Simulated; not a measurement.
# CH5GeNO: rigid scan of one bond length

The task is a rigid scan of one bond length, for CH5GeNO. SMILES: C=[N][GeH2][OH].

All numbers are computed with an electronic-structure code, driven from Python. Level of theory: B3LYP+D3(BJ)/def2-SVP.

## (1) Starting point

Bond lengths: C1–N2 1.252 Å, N2–Ge3 1.843 Å, Ge3–O4 1.750 Å, C1–H5 1.087 Å, C1–H6 1.150 Å, Ge3–H7 1.610 Å, Ge3–H8 1.522 Å, O4–H9 0.943 Å. Angles: C1–N2–Ge3 119.5°, N2–C1–H5 125.0°, N2–C1–H6 118.8°, H5–C1–H6 115.7°, N2–Ge3–O4 111.9°, N2–Ge3–H7 108.5°, N2–Ge3–H8 110.3°, O4–Ge3–H7 106.8°, O4–Ge3–H8 112.4°, H7–Ge3–H8 106.5°, Ge3–O4–H9 105.7°.

The script reads ch5geno.xyz:

```xyz
9

C    -0.29880    1.54430    0.46020
N    -0.59630    0.42630    0.93760
Ge    0.13950   -1.09760    0.20670
O    -0.27180   -1.27580   -1.48530
H     0.31960    1.70270   -0.41960
H    -0.80870    2.48230    0.88660
H     1.74350   -0.98060    0.28690
H    -0.24700   -2.31790    1.02960
H     0.10850   -0.52990   -1.91990
```

## (2) The script

The input, run_scan.py:

```python
"""Stretching a bond of CH5GeNO, the rest held rigid."""

import dft as az
import matplotlib.pyplot as plt
import numpy as np

mol = az.Crystal.molecule_from_extxyz("ch5geno.xyz")

symbols = [site.symbol for site in mol.cartesian_sites]
start = np.array([site.position_ang for site in mol.cartesian_sites])
axis = (start[4] - start[0]) / np.linalg.norm(start[4] - start[0])
moving = [4]
lengths, energies = [0.957, 1.0, 1.044, 1.087, 1.13, 1.174, 1.217, 1.283], []
for length in lengths:
    xyz = start.copy()
    xyz[moving] += (length - np.linalg.norm(start[4] - start[0])) * axis
    point = az.Crystal.molecule()
    for symbol, xyz in zip(symbols, xyz):
        point = point.atom(symbol, xyz.tolist())
    model = (
        point.calculation()
        .basis(gaussian="def2-SVP")
        .functional("b3lyp", dispersion="d3bj")
        .accuracy("high")
    )
    report = model.run(threads=1).report
    energies.append(report["free_energy_ev"])
    print(f"r = {length:6.3f} A  E = {energies[-1]:.5f} eV  <S^2> = {abs(report['mean_field']['state']['spin_squared']):.3f}")

# quartic fit about the minimum
fit = np.polynomial.Polynomial.fit(lengths, np.array(energies) - min(energies), 4).convert()
roots = [r.real for r in fit.deriv().roots() if abs(r.imag) < 1e-9 and fit.deriv(2)(r.real) > 0]
r_e = min(roots, key=lambda r: abs(r - lengths[int(np.argmin(energies))]))
print(f"minimum of the fit at {r_e:.4f} A, force constant {fit.deriv(2)(r_e):.2f} eV/A^2")
plt.figure(figsize=(4.5, 3))
plt.plot(lengths, np.array(energies) - min(energies), "o-")
plt.xlabel("bond length (A)")
plt.ylabel("E - E(min) (eV)")
plt.tight_layout()
plt.savefig("scan.png", dpi=100)
```

## (3) What the engine is handed

The package turns the script's settings into the engine's input (first run):

```yaml
crystal:
  periodic: [false, false, false]
  atoms:
    - { symbol: C, position_ang: [-0.2988, 1.5443, 0.4602] }
    - { symbol: "N", position_ang: [-0.5963, 0.4263, 0.9376] }
    - { symbol: Ge, position_ang: [0.1395, -1.0976, 0.2067] }
    - { symbol: O, position_ang: [-0.2718, -1.2758, -1.4853] }
    - { symbol: H, position_ang: [0.24564504614013027, 1.6837568164757386, -0.3143840096928956] }
    - { symbol: H, position_ang: [-0.8087, 2.4823, 0.8866] }
    - { symbol: H, position_ang: [1.7435, -0.9806, 0.2869] }
    - { symbol: H, position_ang: [-0.247, -2.3179, 1.0296] }
    - { symbol: H, position_ang: [0.1085, -0.5299, -1.9199] }
accuracy: high
basis:
  gaussian:
    orbitals: def2-SVP
hamiltonian:
  xc: b3lyp
  dispersion: d3bj
```

## (4) Running it

Run with:

```
$ python run_scan.py
```

Standard output:

```text
r =  0.957 A  E = -61163.53978 eV  <S^2> = 0.000
r =  1.000 A  E = -61163.80591 eV  <S^2> = 0.000
r =  1.044 A  E = -61163.96748 eV  <S^2> = 0.000
r =  1.087 A  E = -61164.04090 eV  <S^2> = 0.000
r =  1.130 A  E = -61164.04959 eV  <S^2> = 0.000
r =  1.174 A  E = -61164.00703 eV  <S^2> = 0.000
r =  1.217 A  E = -61163.92733 eV  <S^2> = 0.000
r =  1.283 A  E = -61163.75314 eV  <S^2> = 0.000
minimum of the fit at 1.1145 A, force constant 29.47 eV/A^2
```

Run time: 94 s. Hardware: 1 thread of AMD EPYC 7R43 (Zen 3), shared host; peak memory 0.49 GiB.

## (5) Inputs of later runs

The engine's inputs for some of the other runs:

Run 3, against run 1:

```diff
@@ -8 +8 @@
-    - { symbol: H, position_ang: [0.24564504614013027, 1.6837568164757386, -0.3143840096928956] }
+    - { symbol: H, position_ang: [0.2951400503346876, 1.696434708882624, -0.38480073784679525] }
```

Run 5, against run 1:

```diff
@@ -8 +8 @@
-    - { symbol: H, position_ang: [0.24564504614013027, 1.6837568164757386, -0.3143840096928956] }
+    - { symbol: H, position_ang: [0.3440661464350545, 1.7089668783882805, -0.4544080783207648] }
```

Run 7, against run 1:

```diff
@@ -8 +8 @@
-    - { symbol: H, position_ang: [0.24564504614013027, 1.6837568164757386, -0.3143840096928956] }
+    - { symbol: H, position_ang: [0.39356115062961194, 1.7216447707951659, -0.5248248064746646] }
```

Lines on the test bed's own set-up are left out of the output.

## (6) Run by run

One row for each of the 8 runs:

| run | distance (Å) | energy from run 5 (eV) | SCF cycles | CPU time (s) |
| --- | --- | --- | --- | --- |
| 1 | 0.96 | 0.5098 | 25 | 12 |
| 2 | 1.00 | 0.2437 | 25 | 12 |
| 3 | 1.04 | 0.0821 | 25 | 11 |
| 4 | 1.09 | 0.0087 | 25 | 12 |
| 5 | 1.13 | 0.0000 | 24 | 11 |
| 6 | 1.17 | 0.0426 | 24 | 11 |
| 7 | 1.22 | 0.1223 | 24 | 11 |
| 8 | 1.28 | 0.2965 | 25 | 12 |

## (7) What came out

| quantity | value |
| --- | --- |
| bond length at the fit's minimum | 1.1145 Å |
| runs compared | 8 |
| range of energy | 0.510 eV |
| lowest point, distance (Å) | 1.13 |

In words: The lowest point, at 1.13, lies inside the range. The ends stand 0.51 and 0.296 eV above it. The distance scanned is the script's pair 0, 4. The rest of the molecule is held rigid at a force-field or estimated start geometry, and the basis set is modest; single-reference methods fail as a bond breaks. b3lyp holds the VWN-RPA fit, as in Gaussian; the form of ORCA and Turbomole is b3lyp5. The orbitals are restricted, so S² is zero by construction.
